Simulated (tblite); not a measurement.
# C8H17Al: the cost of one run

The runs use tblite 0.8.0 and PySCF 2.14.0, with density-fitted response routines of our own; the level of theory stands in each step. All values are computed, except where a source is named. Atoms are numbered from 0 throughout.

## (1) The starting structure

26 atoms, charge 0, multiplicity 1; geometry from: force field or distance geometry start.

Bonds of the start (Å): C0–C1 1.55, C1–C2 1.47, C2–Al3 1.94, C2–C4 1.33, C4–C5 1.48, C5–C6 1.52, C5–C7 1.51, C5–C8 1.47, C0–H9 1.11, C0–H10 1.12, C0–H11 1.10, C1–H12 1.09, C1–H13 1.11, Al3–H14 1.61, Al3–H15 1.61, C4–H16 1.11, C6–H17 1.10, C6–H18 1.10, C6–H19 1.10, C7–H20 1.10, C7–H21 1.11, C7–H22 1.09, C8–H23 1.14, C8–H24 1.12, C8–H25 1.11.

## (2) Optimising the geometry with GFN2-xTB

What the job is given:

```
{"job": {"kind": "relax", "xc": "GFN2-xTB", "basis": "xTB"}, "charge": 0, "multiplicity": 1}
C      3.420800    -0.245100    -0.084200
C      2.347500     0.862400     0.043200
C      1.021200     0.313300     0.346500
Al     0.693000    -0.736100     1.948800
C      0.012500     0.548100    -0.487600
C     -1.373300     0.065600    -0.321600
C     -2.165100     0.710100    -1.451800
C     -1.381900    -1.407300    -0.647300
C     -2.068900     0.417100     0.929600
H      4.296400     0.200700    -0.606000
H      3.027000    -1.097600    -0.686600
H      3.629200    -0.578500     0.941200
H      2.404300     1.431100    -0.890300
H      2.646200     1.555800     0.861500
H      0.347600     0.062500     3.300100
H      1.040500    -2.301400     2.029400
H      0.276600     1.159800    -1.379100
H     -1.863300     1.771200    -1.472500
H     -3.244600     0.684800    -1.242400
H     -1.887300     0.279000    -2.423400
H     -2.413800    -1.657300    -0.948900
H     -0.758100    -1.518900    -1.560500
H     -0.948700    -2.050200     0.119600
H     -3.154900     0.635500     0.650800
H     -1.746500     1.364700     1.427000
H     -2.177500    -0.446600     1.617900
```

Launch:

```sh
> OMP_NUM_THREADS=1 python probes_run.py task.json out
```

This one command runs all jobs of the session in turn.

**Question.** How long does this first job take on 1 thread of Arm Neoverse N1, shared host?

About 4.8 s.
